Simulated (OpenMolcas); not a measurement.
# A workflow on N

Wanted: a series of 9 runs (ROHF/def2-SVP, CASSCF(5,4)/def2-SVP, CASPT2(5,4)/def2-SVP, CASPT2[IPEA 0](5,4)/def2-SVP, SC-NEVPT2(5,4)/def2-SVP, PC-NEVPT2(5,4)/def2-SVP, MC-PDFT[tPBE](5,4)/def2-SVP, MC-PDFT[ftPBE](5,4)/def2-SVP, and more) of N. 

Program for the calculation: OpenMolcas 26.06.

86 further runs of the same task are left out: 86 set aside as unsound or not needed.

**1. A single-point energy at ROHF/def2-SVP (run 1)**

step1.inp reads:

```
&GATEWAY
 BASLIB
 $CurrDir
 COORD
 1
 angstrom
 N        0.000000       0.000000       0.000000
 BASIS
 def2-SVP
 GROUP
 NoSym

&SEWARD

&SCF
 UHF
 SPIN
 4
 PRORBITALS
 1 1

&RASSCF
 FILEORB
 $Project.UnaOrb
 SPIN
 4
 NACTEL
 3 0 0
 INACTIVE
 2
 RAS2
 3
 OUTORBITALS
 Canonical
 ORBLISTING
 NoCore
```

The basis set def2-SVP is read from a file made from the Basis Set Exchange's data (not shown).

The run is started by

```bash
$ export MOLCAS_MEM=1860
$ pymolcas step1.inp > step1.log
```

Output:

```text
--- Start Module: gateway ---
[...]
--- Stop Module: gateway /rc=_RC_ALL_IS_WELL_ ---
[...]
      Basis functions           14
[...]
--- Start Module: scf ---
[...]
       Convergence after   9 Iterations
[...]
::    Total SCF energy                                -54.3365330037
[...]
      Total spin, S                                     1.5016960869
[...]
--- Stop Module: scf /rc=_RC_ALL_IS_WELL_ ---
--- Start Module: rasscf ---
[...]
      Number of active orbitals                  3
[...]
      Spin quantum number                      1.5
[...]
      Active orbitals                            3
[...]
      Number of CSFs                             1
[...]
      Number of root(s) required                 1
[...]
      Convergence after  6 iterations
[...]
      printout of CI-coefficients larger than  0.05 for root  1
      energy=     -54.332925
      conf/sym  111     Coeff  Weight
             1  uuu   1.00000 1.00000
      Natural orbitals and occupation numbers for root  1
      sym 1:   1.000000   1.000000   1.000000
      ************************************************************************************************************************
      *                                                    Final results                                                     *
[...]
::    RASSCF root number  1 Total energy:    -54.33292502
[...]
      Total electronic charge=    7.000000
      Total            charge=   -0.000000
[...]
      Dipole Moment (debye):
      Origin of the operator (angstrom)=    0.0000    0.0000    0.0000
                   X= -2.8426E-18               Y= -5.8249E-17               Z= -1.6071E-16           Total=  1.7097E-16
      Quadrupole Moment (debye*angstrom):
[...]
--- Stop Module: rasscf /rc=_RC_ALL_IS_WELL_ ---
[...]
```

Wall time 1.3 s (1 thread of Intel Xeon 6975P-C (Granite Rapids), shared host); peak memory 0.37 GiB.

**2. The N atom: a single-point energy at CASSCF(5,4)/def2-SVP (run 2)**

step2.input reads:

```
&GATEWAY
  BasLib = $CurrDir
  Coord
  1
  angstrom
  N        0.000000       0.000000       0.000000
  Basis = def2-SVP
  Group = NoSym

&SEWARD

&RASSCF
  FileOrb = $CurrDir/step1.RasOrb
  Spin = 4
  Nactel = 5 0 0
  Inactive = 1
  Ras2 = 4
  OrbListing = NoCore
```

The basis set def2-SVP is read from a file made from the Basis Set Exchange's data (not shown).

Run the same way, it converges to -54.33293 Eh (log not shown).

Runs 3 to 8 aren't shown in full; the table further down has their settings and results.

**3. The N atom: a single-point energy at MRCI(5,4)/def2-SVP (run 9)**

step9.input reads:

```
* N MRCI

&GATEWAY
  BasLib
  $CurrDir
  Coord
  1
  angstrom
  N        0.000000       0.000000       0.000000
  Basis
  def2-SVP
  Group
  NoSym

&SEWARD

&RASSCF
  FileOrb
  $CurrDir/step2.RasOrb
  Spin
  4
  Nactel
  5 0 0
  Inactive
  1
  Ras2
  4
  OrbListing
  NoCore

&MOTRA
  LumOrb
  Frozen
  1

&GUGA
  Electrons
  5
  Spin
  4
  Inactive
  0
  Active
  4
  CIAll
  1

&MRCI
  SDCI
```

The basis set def2-SVP is read from a file made from the Basis Set Exchange's data (not shown).

The run is started by

```bash
$ export MOLCAS_MEM=1860
$ pymolcas step9.input > step9.log
```

Output:

```text
--- Start Module: gateway ---
[...]
--- Stop Module: gateway /rc=_RC_ALL_IS_WELL_ ---
[...]
      Basis functions           14
[...]
      Number of active orbitals                  4
[...]
      Spin quantum number                      1.5
[...]
      Active orbitals                            4
[...]
      Number of CSFs                             4
[...]
      Number of root(s) required                 1
[...]
 ###    WARNING: Problems in orbital optimization.                           ###
 ###############################################################################
  Warning: In symmetry  1, orbital p=   2 has diagonal density matrix element D(p,p) close to two. (2 - D(p,p))=  1.776357E-15
[...]
 ###    WARNING: Problems in orbital optimization.                           ###
 ###############################################################################
  Warning: In symmetry  1, orbital p=   2 has diagonal density matrix element D(p,p) close to two. (2 - D(p,p))=  4.440892E-16
[...]
      Convergence after  4 iterations
[...]
      printout of CI-coefficients larger than  0.05 for root  1
      energy=     -54.332925
      conf/sym  1111     Coeff  Weight
             1  2uuu   1.00000 1.00000
      Natural orbitals and occupation numbers for root  1
      sym 1:   2.000000   1.000000   1.000000   1.000000
      ************************************************************************************************************************
      *                                                    Final results                                                     *
[...]
::    RASSCF root number  1 Total energy:    -54.33292502
[...]
      Dipole Moment (debye):
      Origin of the operator (angstrom)=    0.0000    0.0000    0.0000
                   X= -2.2257E-14               Y= -6.6384E-14               Z= -5.2210E-14           Total=  8.7339E-14
      Quadrupole Moment (debye*angstrom):
[...]
      *** WARNING: Default frozen orbitals is overwritten by user input.
      *** Default values:   1
[...]
--- Start Module: guga ---
[...]
--- Stop Module: guga /rc=_RC_ALL_IS_WELL_ ---
--- Start Module: mrci ---
[...]
       (But an ACPF correction will be computed)
       USE THE DEFAULT ACPF G-VALUE GFAC=  0.40000000000000002
[...]
                      CI ENERGY:   -54.42031677
[...]
                ACPF CORRECTION:    -0.00154255
[...]
      Total electronic charge=    7.000000
      Total            charge=   -0.000000
[...]
     ACPF CORRECTION:     -0.00154255
[...]
  CI State   1     Total energy:    -54.42031677     QDav:     -0.00260153     QACPF:     -0.00154255
[...]
--- Stop Module: mrci /rc=_RC_ALL_IS_WELL_ ---
[...]
```

Run time: 1.1 s. Hardware: 1 thread of Intel Xeon 6975P-C (Granite Rapids), shared host; peak memory 0.37 GiB.

**4. All runs side by side**

| run | level | active rule | inactive | energy (Eh) | dipole moment (D) of the reference | wall time |
| --- | --- | --- | --- | --- | --- | --- |
| 1 | ROHF/def2-SVP | – | – | -54.332925 | 0.00 | 1.3 s |
| 2 | CASSCF(5,4)/def2-SVP | full valence | 1 | -54.332925 | 0.00 | 1 s |
| 3 | CASPT2(5,4)/def2-SVP | full valence | 1 | -54.409069 | 0.00 | 1.1 s |
| 4 | CASPT2[IPEA 0](5,4)/def2-SVP | full valence | 1 | -54.414805 | 0.00 | 1 s |
| 5 | SC-NEVPT2(5,4)/def2-SVP | full valence | 1 | -54.403808 | 0.00 | 1.1 s |
| 6 | PC-NEVPT2(5,4)/def2-SVP | full valence | 1 | -54.403895 | 0.00 | 1 s |
| 7 | MC-PDFT[tPBE](5,4)/def2-SVP | full valence | 1 | -54.465379 | 0.00 | 1.1 s |
| 8 | MC-PDFT[ftPBE](5,4)/def2-SVP | full valence | 1 | -54.477701 | 0.00 | 1.2 s |
| 9 | MRCI(5,4)/def2-SVP | full valence | 1 | -54.420317 | 0.00 | 1.1 s |

**5. What came out**

| quantity | value |
| --- | --- |
| N atom, run 9: total energy | -54.42032 Eh |
| N atom, run 9: dipole moment (CASSCF density) | 0.00 D |

What this shows: Below the ROHF energy at the same shape and in the same basis (def2-SVP): CASSCF(5,4) +0.0 mEh; CASPT2(5,4) -76.1 mEh; CASPT2[IPEA 0](5,4) -81.9 mEh; SC-NEVPT2(5,4) -70.9 mEh; PC-NEVPT2(5,4) -71.0 mEh; MRCI(5,4) -87.4 mEh. Active-space methods hold only the correlation inside their space unless a perturbation or CI step follows. All runs together took 9.9 s, the longest 1.3 s.
